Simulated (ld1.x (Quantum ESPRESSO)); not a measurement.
# A TM potential for thallium, from input to tests, part 2 of 2

Task: generate the file, and judge it by its errors in other configurations, its logarithmic derivatives, its ghosts and its cutoff.

ld1.x (Quantum ESPRESSO) 7.5; LDA (PW92), scalar-relativistic. The steps go on from the part before.

## 3. Configuration tests

The input, Tl.test.in:

```
 &input
   title='Tl', zed=81., rel=1, dft='PW', iswitch=2,
   config='[Xe] 4f14 5d10 6s2 6p1'
 /
 &test
   file_pseudo='Tl.UPF', nconf=10,
   configts(1)='5d10 6s2 6p1',
   configts(2)='5d10 6s2 6p0',
   configts(3)='5d10 6s1 6p0',
   configts(4)='5d10 6s0 6p0',
   configts(5)='5d9 6s0 6p0',
   configts(6)='5d9 6s2 6p2',
   configts(7)='5d10 6s1 6p1',
   configts(8)='5d10 6s1 6p2',
   configts(9)='5d10 6s2 6p1', lsdts(9)=1,
   configts(10)='5d10 6s1 6p0', lsdts(10)=1
 /
```

Started as:

```
$ ld1.x < Tl.test.in > Tl.test.out
```

Tl.test.out, the pseudopotential blocks:

```text
     ---------------------- Testing the pseudopotential ----------------------

     Tl
     scalar relativistic calculation

     atomic number is 81.00   valence charge is 13.00
     dft =PW   lsd =0 sic =0 latt =0  beta=0.20 tr2=1.0E-14
     mesh =1281 r(mesh) = 100.03807 xmin = -7.00 dx = 0.01250

     n l     nl             e AE (Ry)        e PS (Ry)    De AE-PS (Ry)
     3 2     5D   1(10.00)       -1.14831       -1.14832        0.00001
     1 0     6S   1( 2.00)       -0.72246       -0.72246        0.00000
     2 1     6P   1( 1.00)       -0.18932       -0.18932        0.00000

     eps = 9.1E-16  iter =  6

     Etot =  -40469.940093 Ry,  -20234.970047 Ha, -550621.585612 eV
     Etotps =  -100.307065 Ry,     -50.153533 Ha,   -1364.747147 eV

     Ekin =      63.717671 Ry,      31.858836 Ha,     866.923084 eV
     Encl =    -204.450761 Ry,    -102.225380 Ha,   -2781.694312 eV
     Ehrt =      91.190474 Ry,      45.595237 Ha,    1240.709605 eV
     Ecxc =     -12.894811 Ry,      -6.447406 Ha,    -175.442843 eV
     Epseu=     -37.869638 Ry,     -18.934819 Ha,    -515.242680 eV

     ---------------------- End of pseudopotential test ----------------------

     ---------------------- Testing the pseudopotential ----------------------

     Tl
     scalar relativistic calculation

     atomic number is 81.00   valence charge is 13.00
     dft =PW   lsd =0 sic =0 latt =0  beta=0.20 tr2=1.0E-14
     mesh =1281 r(mesh) = 100.03807 xmin = -7.00 dx = 0.01250

     n l     nl             e AE (Ry)        e PS (Ry)    De AE-PS (Ry)
     3 2     5D   1(10.00)       -1.68900       -1.68673       -0.00227
     1 0     6S   1( 2.00)       -1.22645       -1.22647        0.00001
     2 1     6P   1( 0.00)       -0.62020       -0.62055        0.00034

     eps = 7.2E-15  iter =  9

     Etot =  -40469.542945 Ry,  -20234.771473 Ha, -550616.182140 eV
     Etotps =   -99.909644 Ry,     -49.954822 Ha,   -1359.339959 eV
     dEtot_ae =       0.397148 Ry
     dEtot_ps =       0.397421 Ry,   Delta E=      -0.000273 Ry

     Ekin =      63.665285 Ry,      31.832642 Ha,     866.210325 eV
     Encl =    -197.404298 Ry,     -98.702149 Ha,   -2685.822297 eV
     Ehrt =      84.483125 Ry,      42.241563 Ha,    1149.451474 eV
     Ecxc =     -12.539010 Ry,      -6.269505 Ha,    -170.601927 eV
     Epseu=     -38.114746 Ry,     -19.057373 Ha,    -518.577535 eV

     ---------------------- End of pseudopotential test ----------------------

     ---------------------- Testing the pseudopotential ----------------------

     Tl
     scalar relativistic calculation

     atomic number is 81.00   valence charge is 13.00
     dft =PW   lsd =0 sic =0 latt =0  beta=0.20 tr2=1.0E-14
     mesh =1281 r(mesh) = 100.03807 xmin = -7.00 dx = 0.01250

     n l     nl             e AE (Ry)        e PS (Ry)    De AE-PS (Ry)
     3 2     5D   1(10.00)       -2.45631       -2.45208       -0.00423
     1 0     6S   1( 1.00)       -1.89772       -1.89731       -0.00041
     2 1     6P   1( 0.00)       -1.19909       -1.20052        0.00143

     eps = 6.9E-15  iter =  8

     Etot =  -40467.985156 Ry,  -20233.992578 Ha, -550594.987343 eV
     Etotps =   -98.351512 Ry,     -49.175756 Ha,   -1338.140491 eV
     dEtot_ae =       1.954937 Ry
     dEtot_ps =       1.955553 Ry,   Delta E=      -0.000616 Ry

     Ekin =      64.292652 Ry,      32.146326 Ha,     874.746091 eV
     Encl =    -187.213078 Ry,     -93.606539 Ha,   -2547.163689 eV
     Ehrt =      75.636622 Ry,      37.818311 Ha,    1029.088663 eV
     Ecxc =     -11.915182 Ry,      -5.957591 Ha,    -162.114314 eV
     Epseu=     -39.152525 Ry,     -19.576263 Ha,    -532.697242 eV

     ---------------------- End of pseudopotential test ----------------------

     ---------------------- Testing the pseudopotential ----------------------

     Tl
     scalar relativistic calculation

     atomic number is 81.00   valence charge is 13.00
     dft =PW   lsd =0 sic =0 latt =0  beta=0.20 tr2=1.0E-14
     mesh =1281 r(mesh) = 100.03807 xmin = -7.00 dx = 0.01250

     n l     nl             e AE (Ry)        e PS (Ry)    De AE-PS (Ry)
     3 2     5D   1(10.00)       -3.27818       -3.27316       -0.00502  !
     1 0     6S   1( 0.00)       -2.60633       -2.60580       -0.00053
     2 1     6P   1( 0.00)       -1.81831       -1.82311        0.00480

     eps = 7.8E-18  iter =  7

     Etot =  -40465.736313 Ry,  -20232.868157 Ha, -550564.390277 eV
     Etotps =   -96.102423 Ry,     -48.051211 Ha,   -1307.540070 eV
     dEtot_ae =       4.203780 Ry
     dEtot_ps =       4.204643 Ry,   Delta E=      -0.000863 Ry

     Ekin =      64.993961 Ry,      32.496980 Ha,     884.287883 eV
     Encl =    -176.227531 Ry,     -88.113765 Ha,   -2397.697702 eV
     Ehrt =      66.875459 Ry,      33.437730 Ha,     909.886977 eV
     Ecxc =     -11.265766 Ry,      -5.632883 Ha,    -153.278556 eV
     Epseu=     -40.478546 Ry,     -20.239273 Ha,    -550.738671 eV

     ---------------------- End of pseudopotential test ----------------------

     ---------------------- Testing the pseudopotential ----------------------

     Tl
     scalar relativistic calculation

     atomic number is 81.00   valence charge is 13.00
     dft =PW   lsd =0 sic =0 latt =0  beta=0.20 tr2=1.0E-14
     mesh =1281 r(mesh) = 100.03807 xmin = -7.00 dx = 0.01250

     n l     nl             e AE (Ry)        e PS (Ry)    De AE-PS (Ry)
     3 2     5D   1( 9.00)       -4.39001       -4.39760        0.00759  !
     1 0     6S   1( 0.00)       -3.47987       -3.48329        0.00343
     2 1     6P   1( 0.00)       -2.58000       -2.59389        0.01389  !

     eps = 2.6E-17  iter =  7

     Etot =  -40461.909339 Ry,  -20230.954670 Ha, -550512.321643 eV
     Etotps =   -92.273230 Ry,     -46.136615 Ha,   -1255.441254 eV
     dEtot_ae =       8.030754 Ry
     dEtot_ps =       8.033835 Ry,   Delta E=      -0.003081 Ry

     Ekin =      61.426717 Ry,      30.713358 Ha,     835.753054 eV
     Encl =    -161.038420 Ry,     -80.519210 Ha,   -2191.039330 eV
     Ehrt =      55.843465 Ry,      27.921732 Ha,     759.789047 eV
     Ecxc =     -10.123046 Ry,      -5.061523 Ha,    -137.731055 eV
     Epseu=     -38.381945 Ry,     -19.190973 Ha,    -522.212970 eV

     ---------------------- End of pseudopotential test ----------------------

     ---------------------- Testing the pseudopotential ----------------------

     Tl
     scalar relativistic calculation

     atomic number is 81.00   valence charge is 13.00
     dft =PW   lsd =0 sic =0 latt =0  beta=0.20 tr2=1.0E-14
     mesh =1281 r(mesh) = 100.03807 xmin = -7.00 dx = 0.01250

     n l     nl             e AE (Ry)        e PS (Ry)    De AE-PS (Ry)
     3 2     5D   1( 9.00)       -1.46438       -1.47326        0.00888  !
     1 0     6S   1( 2.00)       -0.87843       -0.87742       -0.00101
     2 1     6P   1( 2.00)       -0.27086       -0.26878       -0.00208

     eps = 9.1E-15  iter = 16

     Etot =  -40468.863814 Ry,  -20234.431907 Ha, -550606.942091 eV
     Etotps =   -99.224998 Ry,     -49.612499 Ha,   -1350.024870 eV
     dEtot_ae =       1.076279 Ry
     dEtot_ps =       1.082067 Ry,   Delta E=      -0.005788 Ry

     Ekin =      60.591515 Ry,      30.295757 Ha,     824.389556 eV
     Encl =    -199.806198 Ry,     -99.903099 Ha,   -2718.501817 eV
     Ehrt =      87.516673 Ry,      43.758336 Ha,    1190.724993 eV
     Ecxc =     -12.400122 Ry,      -6.200061 Ha,    -168.712253 eV
     Epseu=     -35.126865 Ry,     -17.563433 Ha,    -477.925348 eV

     ---------------------- End of pseudopotential test ----------------------

     ---------------------- Testing the pseudopotential ----------------------

     Tl
     scalar relativistic calculation

     atomic number is 81.00   valence charge is 13.00
     dft =PW   lsd =0 sic =0 latt =0  beta=0.20 tr2=1.0E-14
     mesh =1281 r(mesh) = 100.03807 xmin = -7.00 dx = 0.01250

     n l     nl             e AE (Ry)        e PS (Ry)    De AE-PS (Ry)
     3 2     5D   1(10.00)       -1.82057       -1.81849       -0.00208
     1 0     6S   1( 1.00)       -1.31909       -1.31805       -0.00105
     2 1     6P   1( 1.00)       -0.69221       -0.69196       -0.00025

     eps = 9.7E-15  iter =  9

     Etot =  -40468.927030 Ry,  -20234.463515 Ha, -550607.802190 eV
     Etotps =   -99.294151 Ry,     -49.647075 Ha,   -1350.965741 eV
     dEtot_ae =       1.013063 Ry
     dEtot_ps =       1.012915 Ry,   Delta E=       0.000148 Ry

     Ekin =      64.314910 Ry,      32.157455 Ha,     875.048924 eV
     Encl =    -195.559518 Ry,     -97.779759 Ha,   -2660.722795 eV
     Ehrt =      82.933158 Ry,      41.466579 Ha,    1128.363098 eV
     Ecxc =     -12.347223 Ry,      -6.173611 Ha,    -167.992521 eV
     Epseu=     -38.635477 Ry,     -19.317739 Ha,    -525.662447 eV

     ---------------------- End of pseudopotential test ----------------------

     ---------------------- Testing the pseudopotential ----------------------

     Tl
     scalar relativistic calculation

     atomic number is 81.00   valence charge is 13.00
     dft =PW   lsd =0 sic =0 latt =0  beta=0.20 tr2=1.0E-14
     mesh =1281 r(mesh) = 100.03807 xmin = -7.00 dx = 0.01250

     n l     nl             e AE (Ry)        e PS (Ry)    De AE-PS (Ry)
     3 2     5D   1(10.00)       -1.28225       -1.28273        0.00047
     1 0     6S   1( 1.00)       -0.81474       -0.81417       -0.00057
     2 1     6P   1( 2.00)       -0.24803       -0.24776       -0.00027

     eps = 6.7E-16  iter = 10

     Etot =  -40469.389941 Ry,  -20234.694970 Ha, -550614.100407 eV
     Etotps =   -99.756927 Ry,     -49.878463 Ha,   -1357.262135 eV
     dEtot_ae =       0.550152 Ry
     dEtot_ps =       0.550138 Ry,   Delta E=       0.000014 Ry

     Ekin =      64.359284 Ry,      32.179642 Ha,     875.652668 eV
     Encl =    -202.575979 Ry,    -101.287990 Ha,   -2756.186609 eV
     Ehrt =      89.565517 Ry,      44.782759 Ha,    1218.600943 eV
     Ecxc =     -12.717509 Ry,      -6.358755 Ha,    -173.030527 eV
     Epseu=     -38.388240 Ry,     -19.194120 Ha,    -522.298609 eV

     ---------------------- End of pseudopotential test ----------------------

     ---------------------- Testing the pseudopotential ----------------------

     Tl
     scalar relativistic calculation

     atomic number is 81.00   valence charge is 13.00
     dft =PW   lsd =1 sic =0 latt =0  beta=0.20 tr2=1.0E-14
     mesh =1281 r(mesh) = 100.03807 xmin = -7.00 dx = 0.01250

     n l     nl             e AE (Ry)        e PS (Ry)    De AE-PS (Ry)
     3 2     5D   1( 5.00)       -1.14833       -1.14853        0.00020
     1 0     6S   1( 1.00)       -0.73366       -0.73396        0.00030
     2 1     6P   1( 1.00)       -0.20374       -0.20383        0.00009
     3 2     5D   2( 5.00)       -1.14196       -1.14175       -0.00021
     1 0     6S   2( 1.00)       -0.70443       -0.70404       -0.00039
     2 1     6P   2( 0.00)       -0.16723       -0.16708       -0.00015

     eps = 8.0E-15  iter =  8

     Etot =  -40469.949121 Ry,  -20234.974560 Ha, -550621.708443 eV
     Etotps =  -100.316156 Ry,     -50.158078 Ha,   -1364.870840 eV
     dEtot_ae =      -0.009028 Ry
     dEtot_ps =      -0.009091 Ry,   Delta E=       0.000063 Ry

     Ekin =      63.724158 Ry,      31.862079 Ha,     867.011333 eV
     Encl =    -204.491995 Ry,    -102.245998 Ha,   -2782.255334 eV
     Ehrt =      91.229239 Ry,      45.614620 Ha,    1241.237032 eV
     Ecxc =     -12.907760 Ry,      -6.453880 Ha,    -175.619023 eV
     Epseu=     -37.869798 Ry,     -18.934899 Ha,    -515.244848 eV

     ---------------------- End of pseudopotential test ----------------------

     ---------------------- Testing the pseudopotential ----------------------

     Tl
     scalar relativistic calculation

     atomic number is 81.00   valence charge is 13.00
     dft =PW   lsd =1 sic =0 latt =0  beta=0.20 tr2=1.0E-14
     mesh =1281 r(mesh) = 100.03807 xmin = -7.00 dx = 0.01250

     n l     nl             e AE (Ry)        e PS (Ry)    De AE-PS (Ry)
     3 2     5D   1( 5.00)       -2.46630       -2.46465       -0.00166
     1 0     6S   1( 1.00)       -1.92405       -1.92459        0.00055
     2 1     6P   1( 0.00)       -1.22334       -1.22543        0.00209
     3 2     5D   2( 5.00)       -2.44306       -2.43616       -0.00690  !
     1 0     6S   2( 0.00)       -1.86527       -1.86366       -0.00161
     2 1     6P   2( 0.00)       -1.16799       -1.16866        0.00067

     eps = 2.2E-15  iter = 12

     Etot =  -40467.999724 Ry,  -20233.999862 Ha, -550595.185540 eV
     Etotps =   -98.366625 Ry,     -49.183312 Ha,   -1338.346110 eV
     dEtot_ae =       1.940370 Ry
     dEtot_ps =       1.940440 Ry,   Delta E=      -0.000071 Ry

     Ekin =      64.315157 Ry,      32.157578 Ha,     875.052284 eV
     Encl =    -187.227975 Ry,     -93.613987 Ha,   -2547.366370 eV
     Ehrt =      75.648426 Ry,      37.824213 Ha,    1029.249269 eV
     Ecxc =     -11.932614 Ry,      -5.966307 Ha,    -162.351481 eV
     Epseu=     -39.169619 Ry,     -19.584809 Ha,    -532.929812 eV

     ---------------------- End of pseudopotential test ----------------------
```

The tests as a table, with energies relative to 5d10 6s2 6p1. Spin-polarised rows fill open shells by Hund's rule and count from the unpolarised reference.

```csv
valence configuration,charge,ΔE all-electron (eV),error AE − PS (meV)
5d10 6s2 6p0,+1,5.403,-3.7
5d10 6s1 6p0,+2,26.598,-8.4
5d10 6s0 6p0,+3,57.195,-12
5d9 6s0 6p0,+4,109.264,-42
5d9 6s2 6p2,0,14.644,-79
5d10 6s1 6p1,+1,13.783,+2.0
5d10 6s1 6p2,0,7.485,+0.2
5d10 6s2 6p1 (spin-polarised),0,-0.123,+0.9
5d10 6s1 6p0 (spin-polarised),+2,26.400,-1.0
```

## 4. Does it scatter like the atom?

Taken from the files of the generation run. The phase is arctan(r·u′/u) with u = r·R, unwrapped, with energies in Ry. A pole is an energy at which the radial function vanishes at the test radius. The pseudo phase is shifted by a multiple of π to meet the all-electron one at the reference energy. Levels narrower than the energy grid can be missing from the poles. The last column is the largest difference on the grid between −1 and +1 Ry.

```tsv
channel	radius (bohr)	reference (Ry)	poles AE	poles PS	window around the reference with phases within 0.05 rad (Ry)	largest difference near zero (rad)
s	3.12	-0.72	-0.08	-0.09, 2.47	below 1.2	0.020
p	3.12	-0.19	1.17	1.08, 3.96	below 1.8	0.011
d	3.12	-1.15	-1.08, 3.25	-1.08, 3.56	below 0.6	0.099
```

Phases (rad) along the scan:

```csv
E (Ry),d AE,d PS,p AE,p PS
-3.00,1.383,1.383,1.367,1.366
-2.52,1.364,1.364,1.343,1.342
-2.04,1.334,1.335,1.309,1.308
-1.56,1.265,1.266,1.254,1.253
-1.08,-1.577,-1.577,1.148,1.146
-0.60,-1.821,-1.819,0.848,0.845
-0.12,-1.922,-1.916,-0.449,-0.449
0.36,-2.095,-2.074,-1.294,-1.299
0.84,-2.594,-2.494,-1.500,-1.511
1.32,-3.830,-3.647,-1.597,-1.619
1.80,-4.381,-4.309,-1.667,-1.719
2.28,-4.562,-4.521,-1.738,-1.907
2.76,-4.652,-4.620,-1.838,-3.322
3.24,-4.711,-4.681,-2.045,-4.503
3.72,-4.759,-4.726,-2.769,-4.668
4.20,-4.806,-4.766,-4.035,-4.751
4.68,-4.864,-4.806,-4.404,-4.824
```

## 5. Cutoff and ghost test in a Bessel basis

A separate test, outside the generator: the pseudo-atom's Hamiltonian at the reference potential is diagonalised in spherical Bessel functions j_l(qr) that vanish at 20 bohr, with q² up to the cutoff.

All-electron valence levels (Ry): 6s -0.7225, 6p -0.1893, 5d -1.1483. The lowest levels of each channel (Ry) by cutoff; the last column sums, over occupied levels, occupation times the distance from the level at 400 Ry. A positive value at high cutoff is not a bound level.

```csv
cutoff (Ry),s #1,p #1,d #1,f #1,Σ f·Δε (mRy)
8,-0.7032,-0.1878,-0.0248,0.1009,11275.7
15,-0.7083,-0.1891,-0.3964,0.1009,7547.9
21,-0.7177,-0.1893,-0.8159,0.1009,3333.8
35,-0.7204,-0.1893,-1.1167,0.1009,320.1
45,-0.7217,-0.1893,-1.1452,0.1009,33.0
50,-0.7221,-0.1893,-1.1478,0.1009,6.2
60,-0.7222,-0.1893,-1.1481,0.1009,2.6
80,-0.7224,-0.1893,-1.1482,0.1009,1.2
90,-0.7224,-0.1893,-1.1483,0.1009,0.4
110,-0.7224,-0.1893,-1.1483,0.1009,0.1
400,-0.7225,-0.1893,-1.1483,0.1009,0.0
```

The sum stays within 10 mRy from 50 Ry and within 1 mRy from 90 Ry. The sum leaves out empty levels, which can need more. Ghost test: no level below the all-electron spectrum of its channel (s, p, d, f tested).

## 6. Results

The summary covers parts 1 to 2.

```
                                                quantity                     value
               cutoffs for 10 and 1 mRy, occupied levels           50 Ry and 90 Ry
                                            bound ghosts                none found
         largest test error (AE − PS), unpolarised tests  -79 meV, for 5d9 6s2 6p2
largest phase difference near zero energy, channels read                 0.099 rad
```

**Reading.** By total energies transferability is fair: the largest error is 79 meV on 14.6 eV, for 5d9 6s2 6p2. By its cutoff, 50 Ry for the looser tolerance, it is of middling hardness. The Bessel-basis test finds no level below the valence levels. Near zero energy the largest phase difference among the channels read is 0.10 rad, in the d channel. These are tests on the free atom; a crystal test is still owed.

The calculation behind this needed 2.7 s of wall time on one thread of Arm Neoverse N1. The machine was shared with other jobs, which can slow a run.
